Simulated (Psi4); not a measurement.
**OMP2/6-31G(d) (density fitting for correlation, spherical functions) run of CH6AlFSi (SMILES C[SiH2][AlH][F])**

Aim: the vertical ionisation energy of CH6AlFSi at OMP2/6-31G* (density fitting for correlation, spherical functions), from 2 runs. 

The results are computed with Psi4 1.11.

## 1. The system as given

CH6AlFSi has 10 atoms, charge 0, and is taken as a singlet. SMILES: `C[SiH2][AlH][F]`. The coordinates come from a PBE0-D4/def2-TZVP relaxation. This is one conformer, not always the lowest.

Bond lengths: C1–Si2 1.882 Å, Si2–Al3 2.453 Å, Al3–F4 1.655 Å, C1–H5 1.092 Å, C1–H6 1.092 Å, C1–H7 1.092 Å, Si2–H8 1.493 Å, Si2–H9 1.493 Å, Al3–H10 1.586 Å. Some angles: C1–Si2–Al3 113.1°, Si2–Al3–F4 117.3°, C1–Si2–H8 109.7°, C1–Si2–H9 109.6°, Al3–Si2–H8 109.0°, Al3–Si2–H9 108.9°, Si2–C1–H5 110.6°, Si2–C1–H6 111.0°, Si2–C1–H7 111.0°, Si2–Al3–H10 127.4°.

## 2. The energy at OMP2/6-31G(d) (density fitting for correlation, spherical functions)

The input, job.py:

```python
import psi4

psi4.set_memory('1600 MB')
psi4.set_num_threads(1)
psi4.core.set_output_file('run.log', False)

geom = psi4.geometry("""
C      0.209300     1.522100    -0.549700
Si    -0.487300     0.185700     0.578100
Al     0.320500    -2.061900     0.018500
F     -0.271300    -3.324400     0.910100
H     -0.171000     2.504900    -0.262800
H     -0.069900     1.340800    -1.589900
H      1.299800     1.551100    -0.495300
H     -1.978700     0.198000     0.509600
H     -0.129200     0.490400     1.995500
H      1.361100    -2.457900    -1.111000
units angstrom
symmetry c1
""")

options = {'basis': '6-31G*', 'reference': 'rhf', 'puream': True, 'e_convergence': 1e-09, 'd_convergence': 1e-08, 'scf_type': 'pk', 'num_frozen_docc': 12}
psi4.set_options(options)

result = psi4.energy('omp2')
print(f'total energy {result:.8f} hartree = {result * 27.211386:.5f} eV')
```

The run is started by

```bash
python job.py
```

run.log:

```text
=> Loading Basis Set <=

    Name: 6-31G*
    Role: ORBITAL
    Keyword: BASIS

         ---------------------------------------------------------
                                   SCF
                              RHF Reference
                        1 Threads,   1525 MiB Core
         ---------------------------------------------------------

  ==> Geometry <==

    Molecular point group: c1
    Full point group: C1

    Geometry (in Angstrom), charge = 0, multiplicity = 1:

       Center              X                  Y                   Z               Mass
    ------------   -----------------  -----------------  -----------------  -----------------
         C            0.288793415735     2.518529586792    -0.836702241493    12.000000000000
         SI          -0.407806584265     1.182129586792     0.291097758507    27.976926534650
         AL           0.399993415735    -1.065470413208    -0.268502241493    26.981538530000
         F           -0.191806584265    -2.327970413208     0.623097758507    18.998403162730
         H           -0.091506584265     3.501329586792    -0.549802241493     1.007825032230
         H            0.009593415735     2.337229586792    -1.876902241493     1.007825032230
         H            1.379293415735     2.547529586792    -0.782302241493     1.007825032230
         H           -1.899206584265     1.194429586792     0.222597758507     1.007825032230
         H           -0.049706584265     1.486829586792     1.708497758507     1.007825032230
         H            1.440593415735    -1.461470413208    -1.398002241493     1.007825032230

  Running in c1 symmetry.

  Rotational constants: A =      0.40392  B =      0.05821  C =      0.05229 [cm^-1]
  Rotational constants: A =  12109.11495  B =   1745.02789  C =   1567.55368 [MHz]
  Nuclear repulsion =  191.941246076337649

  Charge       = 0
  Multiplicity = 1
  Electrons    = 48
  Nalpha       = 24
  Nbeta        = 24

  ==> Algorithm <==

  SCF Algorithm Type is PK.
  DIIS enabled.
  MOM disabled.
  Fractional occupation disabled.
  Guess Type is SAD.
  Energy threshold   = 1.00e-09
  Density threshold  = 1.00e-08
  Integral threshold = 1.00e-12

  ==> Primary Basis <==

  Basis Set: 6-31G*
    Blend: 6-31G*
    Number of shells: 40
    Number of basis functions: 76
    Number of Cartesian functions: 80
    Spherical Harmonics?: true
    Max angular momentum: 2

  ==> Integral Setup <==

  Using in-core PK algorithm.
   Calculation information:
      Number of atoms:                  10
      Number of AO shells:              40
      Number of primitives:            108
      Number of atomic orbitals:        80
      Number of basis functions:        76

      Integral cutoff                 1.00e-12
      Number of threads:                 1

  Performing in-core PK
  Using 8564402 doubles for integral storage.
  We computed 275613 shell quartets total.
  Whereas there are 336610 unique shell quartets.

  ==> DiskJK: Disk-Based J/K Matrices <==

    J tasked:                  Yes
    K tasked:                  Yes
    wK tasked:                  No
    Memory [MiB]:             1144
    Schwarz Cutoff:          1E-12

  Minimum eigenvalue in the overlap matrix is 1.0346545764E-02.
  Reciprocal condition number of the overlap matrix is 2.1170837773E-03.
    Using symmetric orthogonalization.

  ==> Pre-Iterations <==

  SCF Guess: Superposition of Atomic Densities via on-the-fly atomic UHF (no occupation information).

   -------------------------
    Irrep   Nso     Nmo
   -------------------------
     A         76      76
   -------------------------
    Total      76      76
   -------------------------

  ==> Iterations <==

                        Total Energy        Delta E     RMS |[F,P]|

   @RHF iter SAD:  -670.40108467345897   -6.70401e+02   0.00000e+00
   @RHF iter   1:  -671.58527753312205   -1.18419e+00   5.83854e-03 DIIS/ADIIS
   @RHF iter   2:  -671.66176157792870   -7.64840e-02   3.47103e-03 DIIS/ADIIS
   @RHF iter   3:  -671.68607893318199   -2.43174e-02   4.58095e-04 DIIS/ADIIS
   @RHF iter   4:  -671.68739870475179   -1.31977e-03   1.49309e-04 DIIS/ADIIS
   @RHF iter   5:  -671.68752257922597   -1.23874e-04   3.29593e-05 DIIS
   @RHF iter   6:  -671.68753098976242   -8.41054e-06   6.61219e-06 DIIS
   @RHF iter   7:  -671.68753139550211   -4.05740e-07   1.68880e-06 DIIS
   @RHF iter   8:  -671.68753142501100   -2.95089e-08   3.38680e-07 DIIS
   @RHF iter   9:  -671.68753142611217   -1.10117e-09   6.72167e-08 DIIS
   @RHF iter  10:  -671.68753142616265   -5.04770e-11   1.53820e-08 DIIS
   @RHF iter  11:  -671.68753142616492   -2.27374e-12   4.01046e-09 DIIS
  Energy and wave function converged.

  ==> Post-Iterations <==

    Orbital Energies [Eh]
    ---------------------

    Doubly Occupied:

       1A    -68.747564     2A    -58.480369     3A    -26.240940
       4A    -11.212215     5A     -6.112059     6A     -4.905778
       7A     -4.217612     8A     -4.217245     9A     -4.216783
      10A     -3.221056    11A     -3.218865    12A     -3.216977
      13A     -1.521868    14A     -0.951349    15A     -0.693059
      16A     -0.656995    17A     -0.608807    18A     -0.604906
      19A     -0.568139    20A     -0.566650    21A     -0.495584
      22A     -0.467998    23A     -0.457329    24A     -0.370314

    Virtual:

      25A      0.044844    26A      0.105142    27A      0.129621
      28A      0.179878    29A      0.206529    30A      0.211775
      31A      0.226743    32A      0.262109    33A      0.283804
      34A      0.290182    35A      0.325913    36A      0.356588
      37A      0.367241    38A      0.417677    39A      0.429083
      40A      0.464507    41A      0.514964    42A      0.559010
      43A      0.611693    44A      0.701599    45A      0.727663
      46A      0.742504    47A      0.766938    48A      0.808013
      49A      0.829972    50A      0.893962    51A      0.955306
      52A      0.980032    53A      0.988556    54A      1.047651
      55A      1.161589    56A      1.167506    57A      1.196334
      58A      1.267366    59A      1.359119    60A      1.396650
      61A      1.455614    62A      1.484676    63A      1.631460
      64A      1.680773    65A      1.706890    66A      2.020663
      67A      2.020925    68A      2.084068    69A      2.170574
      70A      2.178587    71A      2.323042    72A      2.339695
      73A      2.504255    74A      2.596356    75A      2.596860
      76A      2.937757

    Final Occupation by Irrep:
              A
    DOCC [    24 ]
    NA   [    24 ]
    NB   [    24 ]

  @RHF Final Energy:  -671.68753142616492

   => Energetics <=

    Nuclear Repulsion Energy =            191.9412460763376487
    One-Electron Energy =               -1315.3166308768736599
    Two-Electron Energy =                 451.6878533743711159
    Total Energy =                       -671.6875314261649237

Computation Completed

Properties will be evaluated at   0.000000,   0.000000,   0.000000 [a0]

Properties computed using the SCF density matrix

 Multipole Moments:

 ------------------------------------------------------------------------------------
     Multipole            Electronic (a.u.)      Nuclear  (a.u.)        Total (a.u.)
 ------------------------------------------------------------------------------------

 L = 1.  Multiply by 2.5417464519 to convert [e a0] to [Debye]
 Dipole X            :         -0.2642353            0.5408093            0.2765740
 Dipole Y            :        -11.5395523           12.2152278            0.6756754
 Dipole Z            :          2.3914694           -2.8410286           -0.4495592
 Magnitude           :                                                    0.8573995

 ------------------------------------------------------------------------------------

	total time  =          1 seconds =       0.02 minutes
  Constructing Basis Sets for DFOCC...

   => Loading Basis Set <=

    Name: (6-31G* AUX)
    Role: JKFIT
    Keyword: DF_BASIS_SCF

   => Loading Basis Set <=

    Name: (6-31G* AUX)
    Role: RIFIT
    Keyword: DF_BASIS_CC

  Module DFOCC Options:
  ----------------------------------------------------------------------------
  ACTIVE                        => (empty)
  BASIS_RELATIVISTIC            => (empty)
  BENCH                         => (empty)
  CC_DIIS_MAX_VECS              => (empty)
  CC_DIIS_MIN_VECS              => (empty)
  CC_LAMBDA                     => (empty)
  CC_MAXITER                    => (empty)
  CC_TYPE                       => (empty)
  CHOLESKY                      => FALSE           !
  CHOLESKY_TOLERANCE            => (empty)
  CI_TYPE                       => (empty)
  COMPUT_S2                     => (empty)
  CUBEPROP_BASIS_FUNCTIONS      => (empty)
  CUBEPROP_FILEPATH             => (empty)
  CUBEPROP_ISOCONTOUR_THRESHOLD => (empty)
  CUBEPROP_ORBITALS             => (empty)
  CUBEPROP_TASKS                => (empty)
  CUBIC_BASIS_TOLERANCE         => (empty)
  CUBIC_BLOCK_MAX_POINTS        => (empty)
  CUBIC_GRID_OVERAGE            => (empty)
  CUBIC_GRID_SPACING            => (empty)
  CUTOFF                        => (empty)
  DDX                           => (empty)
  DEBUG                         => (empty)
  DERTYPE                       => (empty)
  DF_BASIS_CC                   => (empty)
  DIE_IF_NOT_CONVERGED          => (empty)
  DKH_ORDER                     => (empty)
  DOCC                          => (empty)
  DO_DIIS                       => (empty)
  DO_LEVEL_SHIFT                => (empty)
  DO_SCS                        => FALSE           !
  DO_SOS                        => FALSE           !
  E3_SCALE                      => (empty)
  EKT_IP                        => (empty)
  EXTERNAL_POTENTIAL_SYMMETRY   => (empty)
  E_CONVERGENCE                 => 1e-09           !
  FREEZE_CORE                   => (empty)
  FREEZE_CORE_POLICY            => (empty)
  FROZEN_DOCC                   => (empty)
  FROZEN_UOCC                   => (empty)
  HESS_TYPE                     => (empty)
  INTEGRAL_CUTOFF               => (empty)
  INTEGRAL_PACKAGE              => (empty)
  LEVEL_SHIFT                   => (empty)
  LINEQ_SOLVER                  => (empty)
  LITERAL_CFOUR                 => (empty)
  LS_THC_BASIS_TOLERANCE        => (empty)
  LS_THC_DF                     => (empty)
  LS_THC_PRUNING_SCHEME         => (empty)
  LS_THC_RADIAL_POINTS          => (empty)
  LS_THC_SPHERICAL_POINTS       => (empty)
  LS_THC_S_EPSILON              => (empty)
  LS_THC_WEIGHTS_TOLERANCE      => (empty)
  MAT_NUM_COLUMN_PRINT          => (empty)
  MAX_MOGRAD_CONVERGENCE        => (empty)
  MAX_RADIAL_MOMENT             => (empty)
  MBIS_D_CONVERGENCE            => (empty)
  MBIS_MAXITER                  => (empty)
  MBIS_PRUNING_SCHEME           => (empty)
  MBIS_RADIAL_POINTS            => (empty)
  MBIS_SPHERICAL_POINTS         => (empty)
  MOLDEN_WITH_VIRTUAL           => (empty)
  MOLDEN_WRITE                  => (empty)
  MO_DIIS_NUM_VECS              => (empty)
  MO_MAXITER                    => (empty)
  MO_STEP_MAX                   => (empty)
  MP2_AMP_TYPE                  => (empty)
  MP2_OS_SCALE                  => (empty)
  MP2_SOS_SCALE                 => (empty)
  MP2_SOS_SCALE2                => (empty)
  MP2_SS_SCALE                  => (empty)
  MP2_TYPE                      => (empty)
  MP_TYPE                       => (empty)
  NAT_ORBS                      => FALSE           !
  NUM_FROZEN_DOCC               => 12              !
  NUM_FROZEN_UOCC               => (empty)
  NUM_GPUS                      => (empty)
  OCC_ORBS_PRINT                => (empty)
  OEPROP                        => (empty)
  OO_SCALE                      => (empty)
  OPT_METHOD                    => (empty)
  ORBITAL_OPTIMIZER_PACKAGE     => (empty)
  ORB_OPT                       => TRUE            !
  ORB_RESP_SOLVER               => (empty)
  ORTH_TYPE                     => (empty)
  PARENT_SYMMETRY               => (empty)
  PCG_BETA_TYPE                 => (empty)
  PCG_CONVERGENCE               => (empty)
  PCG_MAXITER                   => (empty)
  PCM                           => (empty)
  PE                            => (empty)
  PPL_TYPE                      => (empty)
  PRINT                         => (empty)
  PRINT_NOONS                   => (empty)
  PROPERTIES                    => (empty)
  PROPERTIES_ORIGIN             => (empty)
  PUREAM                        => TRUE            !
  QCHF                          => (empty)
  QC_MODULE                     => (empty)
  RAS1                          => (empty)
  RAS2                          => (empty)
  RAS3                          => (empty)
  RAS4                          => (empty)
  READ_SCF_3INDEX               => (empty)
  REGULARIZATION                => (empty)
  REG_PARAM                     => (empty)
  RELATIVISTIC                  => (empty)
  REMP_A                        => (empty)
  RESTRICTED_DOCC               => (empty)
  RESTRICTED_UOCC               => (empty)
  RMS_MOGRAD_CONVERGENCE        => (empty)
  R_CONVERGENCE                 => (empty)
  SCF_TYPE                      => PK              !
  SCREENING                     => (empty)
  SCS_TYPE                      => (empty)
  SOCC                          => (empty)
  SOS_TYPE                      => (empty)
  TRIPLES_IABC_TYPE             => (empty)
  WFN                           => (empty)
  WFN_TYPE                      => DF-OMP2         !
  WRITER_FILE_LABEL             => (empty)
  ZORA_BASIS_TOLERANCE          => (empty)
  ZORA_NR_DEBUG                 => (empty)
  ZORA_PRUNING_SCHEME           => (empty)
  ZORA_RADIAL_POINTS            => (empty)
  ZORA_SPHERICAL_POINTS         => (empty)

	Warning: cc_lambda option is changed to TRUE
	For this residual convergence, default PCG convergence is:     1.00e-07
	For this energy convergence, default RMS orbital gradient is:     3.16e-07
	For this energy convergence, default MAX orbital gradient is:     2.00e-06

 ==============================================================================
 ==============================================================================
 ==============================================================================

                      DF-OMP2 (DF-OO-MP2)

 ==============================================================================
 ==============================================================================
 ==============================================================================

	MO Hessian type is changed to 'HF'
	MO spaces...

	 FC   OCC   VIR   FV
	----------------------
	 12   12    52    0
	Number of basis functions in the DF-HF basis: 502
	Number of basis functions in the DF-CC basis: 348

	Minimum required memory for amplitudes:      8.91 MB

	Computing DF-MP2 energy using SCF MOs (Canonical DF-MP2)...
	=======================================================================
	Nuclear Repulsion Energy (a.u.)    :   191.94124607633765
	DF-HF Energy (a.u.)                :  -671.68753142616492
	REF Energy (a.u.)                  :  -671.68753142616492
	DF-MP2 Correlation Energy (a.u.)   :    -0.43299815626542
	DF-MP2 Total Energy (a.u.)         :  -672.12052958243032
	=======================================================================

	Number of independent-pairs: 1392

 ==============================================================================
 ================ Performing DF-OMP2 iterations... ============================
 ==============================================================================
	            Minimizing DF-MP2-L Functional
	            ------------------------------
 Iter       E_total           DE           RMS MO Grad      MAX MO Grad      RMS T2
 ----    ---------------    ----------     -----------      -----------     ----------
	successfully fired up coupled DIIS...
   1     -672.1261965069     -5.64e-03       3.31e-04         4.75e-03        2.48e-05
   2     -672.1263360791     -1.40e-04       1.52e-04         2.03e-03        3.62e-06
   3     -672.1263897618     -5.37e-05       1.21e-04         1.72e-03        3.64e-07
   4     -672.1264629501     -7.32e-05       7.84e-05         1.10e-03        5.00e-07
   5     -672.1265045447     -4.16e-05       4.51e-05         5.57e-04        1.15e-07
   6     -672.1265112707     -6.73e-06       3.71e-05         5.05e-04        9.95e-08
   7     -672.1265205271     -9.26e-06       2.09e-05         3.54e-04        5.47e-08
   8     -672.1265219343     -1.41e-06       1.67e-05         2.83e-04        2.92e-08
   9     -672.1265232221     -1.29e-06       1.10e-05         1.87e-04        2.93e-08
  10     -672.1265237691     -5.47e-07       7.43e-06         1.18e-04        2.47e-08
  11     -672.1265239815     -2.12e-07       5.47e-06         7.12e-05        8.21e-09
  12     -672.1265241087     -1.27e-07       3.86e-06         4.71e-05        1.50e-08
  13     -672.1265241686     -5.99e-08       2.95e-06         4.37e-05        3.06e-09
  14     -672.1265241963     -2.77e-08       2.40e-06         4.08e-05        4.26e-09
  15     -672.1265242184     -2.22e-08       1.91e-06         3.67e-05        4.62e-09
  16     -672.1265242288     -1.04e-08       1.69e-06         3.39e-05        3.68e-09
  17     -672.1265242382     -9.34e-09       1.50e-06         3.08e-05        4.78e-09
  18     -672.1265242488     -1.07e-08       1.29e-06         2.64e-05        4.07e-09
  19     -672.1265242565     -7.70e-09       1.09e-06         2.24e-05        2.20e-09
  20     -672.1265242637     -7.21e-09       8.98e-07         1.73e-05        1.67e-09
  21     -672.1265242678     -4.06e-09       7.40e-07         1.37e-05        1.34e-09
  22     -672.1265242710     -3.20e-09       5.93e-07         9.94e-06        5.05e-10
  23     -672.1265242731     -2.06e-09       4.63e-07         6.72e-06        5.59e-10
  24     -672.1265242743     -1.26e-09       3.51e-07         4.33e-06        7.31e-10
  25     -672.1265242750     -6.49e-10       2.75e-07         3.32e-06        5.03e-10
  26     -672.1265242753     -3.35e-10       2.27e-07         2.92e-06        1.65e-10
  27     -672.1265242755     -2.38e-10       1.84e-07         2.65e-06        2.91e-10
  28     -672.1265242757     -1.10e-10       1.59e-07         2.55e-06        1.05e-10
  29     -672.1265242757     -8.13e-11       1.40e-07         2.41e-06        1.33e-10
  30     -672.1265242758     -8.62e-11       1.14e-07         2.21e-06        7.83e-11
  31     -672.1265242759     -4.73e-11       9.75e-08         2.04e-06        1.10e-10
  32     -672.1265242759     -2.36e-11       8.86e-08         1.91e-06        6.98e-11

 ==============================================================================
 ======================== DF-OMP2 ITERATIONS ARE CONVERGED ====================
 ==============================================================================

	Computing MP2 energy using optimized MOs...
	=======================================================================
	Nuclear Repulsion Energy (a.u.)    :   191.94124607633765
	DF-HF Energy (a.u.)                :  -671.68753142616492
	REF Energy (a.u.)                  :  -671.68118126417312
	DF-MP2 Correlation Energy (a.u.)   :    -0.43899284970712
	DF-MP2 Total Energy (a.u.)         :  -672.12652427587204
	=======================================================================

	=======================================================================
	================ DF-OMP2 FINAL RESULTS ================================
	=======================================================================
	Nuclear Repulsion Energy (a.u.)    :   191.94124607633765
	DF-HF Energy (a.u.)                :  -671.68753142616492
	REF Energy (a.u.)                  :  -671.68118126417312
	DF-OMP2 Correlation Energy (a.u.)  :    -0.43899284972497
	Edfomp2 - Eref (a.u.)              :    -0.44534301171677
	DF-OMP2 Total Energy (a.u.)        :  -672.12652427588989
	=======================================================================

	total time  =          7 seconds =       0.12 minutes
```

The script printed:

```text
total energy -672.12652428 hartree = -18289.49429 eV
```

Wall time 9.3 s (1 thread of Intel Xeon 6975P-C (Granite Rapids), shared host); peak memory 0.28 GiB.

(Part 1 of 2 ends here.)
